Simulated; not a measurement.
# CoO: single point, phonons and relaxing cell and atoms

Aim: for CoO, 4 runs in a chain (single point, phonons and relaxing cell and atoms).

Program: an electronic-structure code. Level of theory: DFT PBEsol+U, scalar-relativistic, plane waves, PAW. These are calculated values, not measurements.

1 further run of the same task is left out (it didn't finish).

**1. The structure to begin with**

The structure is cubic, space group Fm-3m (No. 225). Conventional cell: a = 4.260 Å, b = 4.260 Å, c = 4.260 Å, α = 90.00°, β = 90.00°, γ = 90.00°. Around Co (site symmetry m-3m) lie 6 O at 2.13 Å. O (site symmetry m-3m) is surrounded by 6 Co at 2.13 Å.

Coordinates:

```cif
data_structure
_symmetry_space_group_name_H-M 'Fm-3m'
_symmetry_Int_Tables_number 225
_cell_length_a 4.2600
_cell_length_b 4.2600
_cell_length_c 4.2600
_cell_angle_alpha 90.000
_cell_angle_beta 90.000
_cell_angle_gamma 90.000
_cell_volume 77.31
loop_
_atom_site_label
_atom_site_type_symbol
_atom_site_symmetry_multiplicity
_atom_site_Wyckoff_symbol
_atom_site_fract_x
_atom_site_fract_y
_atom_site_fract_z
_atom_site_occupancy
Co1 Co 4 a 0.00000 0.00000 0.00000 1
O1 O 4 b 0.00000 0.00000 0.50000 1
```

**2. Single point: CoO, moments +−**

The input, input.yaml:

```yaml
crystal:
  lattice:
    - [2.13, 2.13, 4.26]
    - [4.26, 2.13, 2.13]
    - [2.13, 4.26, 2.13]
  atoms:
    - { symbol: Co, position: [0.0, 0.0, 0.0], spin: 3.0 }
    - { symbol: Co, position: [0.5, 0.5, 0.5], spin: -3.0 }
    - { symbol: O, position: [0.25, 0.25, 0.25] }
    - { symbol: O, position: [0.75, 0.75, 0.75] }
magnetization:
  spin_polarized: true
scf:
  occupations: { method: gaussian, width: 0.02 }
output:
  forces: true
  stress: true
  populations: true
  write_density: true
  write_potential: true
  elf: true
  volumetric_format: npy
hamiltonian:
  hubbard: { sites: [{ species: Co, l: d, u_eff: 4.0 }] }
  xc: pbesol
kpoints:
  mp_grid: { grid: [6, 6, 6] }
```

Command:

```
> dft run input.yaml --threads 4 --pin off --max-ram 10240MiB --backend cpu --events-out ev --progress --plain --runs-dir out
```

Standard output, shortened:

```text
Warning: RAYON_NUM_THREADS=4 ignored (pool sized by the plan → 4); use --threads N
[...]
Co: projections on atomic orbitals take those of the free atom [Ne] 3s2 3p6 3d7 4s2, of charge +0.00 (hamiltonian.pseudopotentials.projection_atoms); the dataset's partial waves leave at most 1.4e-6 of an orbital's norm unspanned inside its sphere
O: projections on atomic orbitals take those of the free atom [He] 2s2 2p4, of charge +0.00 (hamiltonian.pseudopotentials.projection_atoms); the dataset's partial waves leave at most 1.9e-8 of an orbital's norm unspanned inside its sphere
[...]
Pseudopotentials: kind: paw
Pseudopotential: Co, paw, valence charge 17, recommended cutoff 420 eV (normal), Co.paw
Pseudopotential: O, paw, valence charge 6, recommended cutoff 420 eV (normal), O.paw
Functional definition: PBEsol
[...]
Crystal: 4 atoms, lattice volume = 38.654 Å³
Basis set: ecut = 420 eV, 707 PW (Γ), FFT grids on a1−a2, a2, −a2+a3, exchange–correlation on 48×72×48 points (8 copies of the dense FFT grid, shifted against one another)
Bands: 32, of which v1, the nominal top of the filled ones, is band 23 counted from 1 (22 counted from 0)
Symmetry: 12 space group operations
Space group: R-3m (ITA 166), of the structure as read, at distance tolerance 3.4e-5 Å
Magnetic group: BNS 166.102 (UNI 1332), of the structure as read, at distance tolerance 3.4e-5 Å
k-points: 32 of 216
[...]
Starting moments: Σ|m| = 6 μB on 2 of 4 sites
[...]
SCF converged after 18 iterations
an eigenvalue changed by more than its tolerance at an iteration that met the thresholds in force, so the SCF went on 1 time: the last check found none over its tolerance
Magnetization: 0.0000 μB (23.0000 up, 23.0000 down)
Absolute magnetization: 5.4901 μB (∫|ρ↑−ρ↓|, with the PAW one-centre terms)
Spin contamination: 2.9033 ħ² per cell (⟨S²⟩ above its minimum at these occupations)
Per-site moments (μB) at R_I (Å): [(2.539250690818699, 0.878625), (-2.539250690818699, 0.878625), (6.280849328244574e-16, 0.878625), (-5.878433902791425e-16, 0.878625)]
Free energy (F): -11302.799177 eV
[...]
E sigma→0 (E₀):  -11302.799177 eV
Fermi energy:    13.730571 eV
[...]
--- Forces (eV/Å), atoms counted from 1 ---
  atom   1  Co    -0.00000000     0.00000000     0.00000000
  atom   2  Co     0.00000000     0.00000000     0.00000000
  atom   3  O      0.00000000     0.00000000     0.00000000
  atom   4  O     -0.00000000    -0.00000000    -0.00000000
[...]
--- Stress (GPa, compression-positive) ---
       -2.110583      -0.389808      -0.389808
       -0.389808      -2.110583      -0.389808
       -0.389808      -0.389808      -2.110583
  P = ⅓ Tr σ = -2.1106 GPa (-21.106 kbar)
--- Band table (eV; the first three rows and the last of 64) ---
[...]
Occupation matrices written to <dir>
--- Löwdin populations: 4 sites ---
  site symbol       q [e]    m [muB]
     0     Co     15.8327     2.6305
     1     Co     15.8327    -2.6305
     2      O      7.0365    -0.0000
     3      O      7.0365    -0.0000
  spilling = 0.005684 (of n_electrons = 46.000000)
```

It took 20 s on 4 threads of Intel Xeon at 2.50GHz (Skylake/Cascade Lake), shared host; peak memory 0.81 GiB.

Per atom:

| atom | moment in the atom's sphere (μB) | Löwdin electrons |
| --- | --- | --- |
| Co1 | 2.54 | 15.83 |
| Co2 | -2.54 | 15.83 |
| O3 | 0.00 | 7.04 |
| O4 | 0.00 | 7.04 |

The Löwdin counts miss 0.26 of the 46 electrons, which the atomic orbitals do not span, so they are no charges.

Density in a lattice plane of the grid's cell (edges 3.01 and 3.01 Å, at 0.000 of the third edge), which holds Co.

Ten even steps from '0' (0.12 e/Å³) to '9' (57.09 e/Å³):
```
775310000000000000000135
444310000000000000000012
122210000000000000000001
001100000000000000000000
000000000000000000000000
000000000000000000000000
000000000000000000000000
000000000000000000000000
000000000000000000000000
000000000000000000000000
000000000000000000000000
000000000000000000000000
000000000000000000000000
000000000000000000000000
000000000000000000000000
000000000000000000000110
110000000000000000001222
421000000000000000001344
753100000000000000001357
985210000000000000001258
```
Columns run along the first of these edges and rows up along the second, over one cell in 24 and 20 even steps from the bottom left corner. Atoms in the plane (fractional): Co at (0.00, 0.00).

ELF in the same plane.

Ten even steps from ' ' (0.08) to '@' (0.98):
```
@@@@@@%%**==::..                      ::==**%%@@
@@@@@@%%**==::..                      ..::==**##
**######**==::..                        ..::--++
--==++++==--::..                            ..::
..::::::::::....                              ..
    ........                  ....              
                              ......            
                                                
                                                
                                                
                                                
                                                
              ......                            
                ....                  ........  
....                              ....::::::::::
--::..                            ..::--==++++==
**++--::..                        ..::==**######
@@##**==::..                      ..::==**%%@@@@
@@@@%%**==::                      ..::==**%%@@@@
@@@@@@%%++--..                      ..--++%%@@@@
```
Columns run along the first of these edges and rows up along the second, over one cell in 24 and 20 even steps from the bottom left corner. Atoms in the plane (fractional): Co at (0.00, 0.00).

Both are smooth fields of the valence electrons: close to the nuclei they are not physical.

Spin density (up less down) in a lattice plane of the grid's cell (edges 3.01 and 3.01 Å, at 0.000 of the third edge), which holds Co.

Ten even steps from ' ' (-0.01 e/Å³) to '@' (11.21 e/Å³):
```
##**++::..                                ..::==
--==--::..                                  ..::
..::::....                                    ..
                                                
                                                
                                                
                                                
                                                
                                                
                                                
                                                
                                                
                                                
                                                
                                                
                                                
....                                    ....::::
--::..                                  ..::--==
##==::..                                ..::++**
@@##++::..                              ..::++##
```
Columns run along the first of these edges and rows up along the second, over one cell in 24 and 20 even steps from the bottom left corner. Atoms in the plane (fractional): Co at (0.00, 0.00).

Outside the cores ELF peaks at 0.82 in the shell around O, 0.6 Å from O.

**3. Phonons**

input.yaml, as its differences from that of step 2:

```diff
@@ -13,11 +13,5 @@
 scf:
-  occupations: { method: gaussian, width: 0.02 }
+  occupations: { method: fixed }
 output:
-  forces: true
-  stress: true
   populations: true
-  write_density: true
-  write_potential: true
-  elf: true
-  volumetric_format: npy
 hamiltonian:
@@ -25,2 +19,7 @@
   xc: pbesol
+phonons:
+  method: dfpt
+  dielectric: true
+  rigid_motions: translations
+  eigenvectors: true
 kpoints:
```

Command:

```
> dft run input.yaml --threads 4 --pin off --max-ram 10240MiB --backend cpu --events-out ev --progress --plain --runs-dir out
```

Standard output:

```text
Warning: RAYON_NUM_THREADS=4 ignored (pool sized by the plan → 4); use --threads N
Co: projections on atomic orbitals take those of the free atom [Ne] 3s2 3p6 3d7 4s2, of charge +0.00 (hamiltonian.pseudopotentials.projection_atoms); the dataset's partial waves leave at most 1.4e-6 of an orbital's norm unspanned inside its sphere
O: projections on atomic orbitals take those of the free atom [He] 2s2 2p4, of charge +0.00 (hamiltonian.pseudopotentials.projection_atoms); the dataset's partial waves leave at most 1.9e-8 of an orbital's norm unspanned inside its sphere
Engine: dft, x86_64-unknown-linux-gnu
[... 4 set-up lines as earlier in the session ...]
  exchange = pbesol_x
  correlation = pbesol_c
Crystal: 4 atoms, lattice volume = 38.654 Å³
Basis set: ecut = 420 eV, 707 PW (Γ), exchange–correlation on 72×72×72 points (8 copies of the dense FFT grid, shifted against one another)
Bands: 32, of which v1, the nominal top of the filled ones, is band 23 counted from 1 (22 counted from 0)
[... 2 set-up lines as earlier in the session ...]
Magnetic group: BNS 166.102 (UNI 1332), of the structure as read, at distance tolerance 3.4e-5 Å
k-points: 32 of 216
Non-local potential: Co, projectors of the file, l = 0: 3, l = 1: 2, l = 2: 3, l = 3: 1
Non-local potential: O, projectors of the file, l = 0: 2, l = 1: 2, l = 2: 1
PAW form: soft (Blöchl's): semilocal exchange-correlation on the pseudo side does not see the compensation charge
PAW frozen core: Co, regenerated for the run's functional, and the local potential with it (the file was generated under x = pbe(κ = 0.804, μ = 0.2195149727645171), c = pbe(β = 0.06672455060314922))
PAW frozen core: O, regenerated for the run's functional, and the local potential with it (the file was generated under x = pbe(κ = 0.804, μ = 0.2195149727645171), c = pbe(β = 0.06672455060314922))
PAW one-centre angular grid: Co, 590 points (default); XC on 64 Gauss nodes
PAW one-centre angular grid: O, 110 points (default); XC on 64 Gauss nodes
Initial density: superposition of atomic densities (chi_scale 0.1, normalization cell, long waves kept (reshape's long-wave potential 0.00 eV rms))
Starting moments: Σ|m| = 6 μB on 2 of 4 sites
Starting magnetic order: antiferromagnet; a translation exchanges its spin sublattices: spin-degenerate at every k-point
Initial wavefunctions: pseudopotential atomic-orbital guess
Functional: x = pbesol(κ = 0.804, μ = 0.12345679012345678), c = pbesol(β = 0.046)
SCF 1 converged in 14 iterations: F = -11301.047745 eV  dr2 = 3.05e-10
k-points: 68 of 216 (irreducible under 2 space group operations, time reversal used)
Initial density: read from a saved state, or passed on in memory by an earlier SCF of this step, an earlier step, the calling program or the single point that the run made first
Starting moments: Σ|m| = 6 μB on 2 of 4 sites; this step starts from the density that it was given
iter 1 solved again at ethr=1.83e-8 eV; its pass at ethr=3.10e-3 eV (dr2=8.44e-6 eV) is discarded
SCF iter   1: F=—  HF=-11301.047740 eV  |F-HF|=—  |Δ(HF+E_count)|=         —  Δρ=6.82e-7 (↑6.82e-7 ↓6.82e-7)  dr2=4.10e-10  dr2_m=3.29e-11  M=0.000 μB ∫|m|=5.436 μB  β_m=0.30  ethr=1.83e-8  ⟨swp⟩=3.7  Hψ=12638  notcnv=2  defer=445
eigensolver tolerance schedule: the retry pair's looser diagonalisation over-reported the residual by 20550.27 of it (diagonalisation noise at 0.14 of the residual, at the tolerance the schedule requests for it); recorded, not acted on — ethr = c·dr2/N_el stays at c = 1.0e-1
preconditioner: auto → none  [insulator: Δε(μ)=0.005 eV  Ē_g=13.247 eV  n_scr=16 (ndim 8)  ℏωp=32.7 eV  f_vac=0.000  ε∞_Penn≈7.1]
SCF iter   2: F=—  HF=-11301.047745 eV  |F-HF|=—  |Δ(HF+E_count)|=   4.49e-6  Δρ=4.33e-7 (↑4.33e-7 ↓4.33e-7)  dr2=1.46e-10  dr2_m=1.70e-11  M=0.000 μB ∫|m|=5.436 μB  β_m=0.26  ethr=1.00e-12  ⟨swp⟩=3.2  Hψ=4530  notcnv=1  defer=406
SCF iter   3: F=-11301.047745 eV  HF=-11301.047745 eV  |F-HF|=1.64e-11  |Δ(HF+E_count)|=  1.64e-11  Δρ=1.89e-7 (↑1.89e-7 ↓1.89e-7)  dr2=5.45e-12  dr2_m=7.58e-12  M=0.000 μB ∫|m|=5.436 μB  ethr=1.00e-12  ⟨swp⟩=10.5  Hψ=12026  notcnv=0
WARN: a fill by count may have filled part of one level: at k-index 0 in the ↑ solve channel the highest filled band, 13.190806 eV, and the lowest empty band, 13.190806 eV, stand 1.066e-14 eV apart, within the solve's uncertainty, 1.000e-5 eV. If they are one level, whatever splits it, however little, can move the result. A smearing (`scf.occupations.method` with a `width`) well over the split that the run's distortions make, where the deck can take one, can fill the level evenly. On an open shell (a free atom, a radical) an even fill, a smearing's or one that the run's symmetry operations hold, can lie tenths of an eV above a state that splits the level, and an energy difference taken against it is then off by as much. To look for that state on an open shell, re-run with `crystal.symmetry.detect: false`, without `crystal.symmetry.time_reversal: true` (on a non-collinear deck from a starting moment too), where the deck allows it, and compare the energies; that run can end on one of several states, or fail to converge. If the gap is true, a tighter SCF threshold (`scf.convergence.dr2_threshold`, or `saddle.dr2_threshold`, `phonons.dr2_threshold` by `fd` or `hamiltonian.hubbard.lr.dr2_threshold` where that key governs the SCF) lowers that uncertainty; where it stays it is the eigensolver's: a larger `scf.n_extra_bands` or, on support functions, `scf.eigensolver.kind: davidson` lowers it. See `scf.occupations.method`, Limitations, in the input reference
SCF 2 converged in 3 iterations: F = -11301.047745 eV  dr2 = 5.45e-12
NSCF: frozen V_eff on 68 k-points
Step failed. What follows is not a result of the run: it is the report of the last solve that finished, which converged after 3 SCF iterations.
Magnetization: 0.0000 μB (23.0000 up, 23.0000 down)
Absolute magnetization: 5.4345 μB (∫|ρ↑−ρ↓|, with the PAW one-centre terms)
Spin contamination: 2.8575 ħ² per cell (⟨S²⟩ above its minimum at these occupations)
Per-site moments (μB) at R_I (Å): [(2.5379120683675596, 0.878625), (-2.5379120683675596, 0.878625), (-8.360709049324573e-16, 0.878625), (7.773689105203385e-16, 0.878625)]
Free energy (F): -11301.047745 eV
Harris-Foulkes:  -11301.047745 eV  (|F-HF|=1.64e-11)
Internal energy: -11301.047745 eV  (E = F + TS)
E sigma→0 (E₀):  -11301.047745 eV
Fermi energy:    13.428375 eV
--- Per-component energies (eV) ---
  E_band       = -639.521482
  E_kinetic    = 1232.694699
  E_local      = -6859.702907  (includes V_loc(G=0)·N_el)
  E_nonlocal   = 1030.945892
  E_hartree    = 2807.813054
  E_xc         = -452.407117
  E_vxc        = -584.389241  (∫ρ·V_xc dr)
  E_hubbard    = 3.146878  (on-site DFT+U / exact-exchange correction)
  E_vhub       = -23.043065  (the Hubbard potential's part of the band-sum identity)
  E_paw        = -3275.787196  (= ΣΔE_a)
  E_vpaw       = -1051.657819  (= ΣTr[D̂ρ^β])
  E_aug_tail   = 0.005001  (compensation charges beyond the density's cutoff)
  E_ewald      = -5788.203463
  E_core_change = 0.447414  (= ΣΔE_core)
  E_smearing   = -0.000000  (= −TS)
  E_closure    = -0.000000  (closes the sum)
  Σ components = -11301.047745   (vs F -11301.047745, Δ=0.00e0)
--- Band table (eV; the first three rows and the last of 136) ---
  k-point 0 ↑: bands = ["-83.0357", "-79.9229", "-46.6693", "-46.6693", "-45.9684", "-43.5058", "-43.5058", "-43.1592", "-6.0672", "-4.7391", "5.4281", "7.0408", "7.0408", "8.6470", "8.6470", "9.5440", "11.0039", "11.0039", "11.0186", "11.1036", "11.1036", "11.7705", "13.1908", "13.1908", "14.8747", "16.4585", "16.4585", "18.8029", "23.3905", "27.1487", "27.1487", "30.2063"]
  k-point 1 ↑: bands = ["-83.0349", "-79.9222", "-46.6764", "-46.6711", "-45.9673", "-43.5145", "-43.5081", "-43.1582", "-5.8026", "-4.7178", "5.8790", "7.0003", "7.1615", "8.1876", "8.5206", "9.3303", "9.7067", "10.3721", "10.7125", "11.3260", "11.6974", "11.7302", "13.1857", "13.3087", "15.8300", "16.4225", "16.7527", "20.3182", "23.0773", "25.4127", "27.6049", "27.7547"]
  k-point 2 ↑: bands = ["-83.0335", "-79.9205", "-46.6905", "-46.6746", "-45.9652", "-43.5314", "-43.5123", "-43.1560", "-5.2163", "-4.6669", "6.4673", "6.7996", "7.2698", "7.3642", "8.4252", "8.6067", "9.1599", "10.0833", "10.3946", "11.3630", "11.5926", "11.6888", "13.2342", "13.4769", "16.0296", "16.3902", "19.1664", "22.2159", "22.5820", "23.7150", "24.9381", "26.6981"]
  k-point 67 ↓: bands = ["-83.0354", "-79.9227", "-46.6693", "-46.6693", "-45.9684", "-43.5059", "-43.5059", "-43.1597", "-5.4709", "-5.4500", "7.1513", "7.1741", "7.1741", "7.6006", "8.6760", "8.6760", "9.8920", "9.8920", "10.3441", "11.5441", "12.3055", "12.3055", "13.0915", "13.0915", "16.2143", "16.2143", "17.5358", "17.7337", "25.2767", "25.4399", "29.2622", "29.2622"]
End of that report.
Error: ε∞ and Z* need a gap, but bands filled by count overlap by 0.336844 eV on the k mesh, or with points off the mesh included. The figure reads 0.000000 also where such a point narrows the gap to 0.001 eV or less. If this mesh's own density or exchange is what closes the gap, use a denser `kpoints.mp_grid`. A phonon run with neither `phonons.dielectric: true` nor `phonons.dynamical_quadrupoles: true` can take another functional's tensors in `phonons.non_analytic_term`, where the input allows that key. Under `scf.occupations.method: fixed` the tensors of the counted bands are given, unless the bands meet at a point or the displacements are in a larger cell than the response's
```

It took 7.2 s on 4 threads of Intel Xeon at 2.50GHz (Skylake/Cascade Lake), shared host; peak memory 0.51 GiB.

The program stopped on an error.

(Continued in part 2 of 2.)
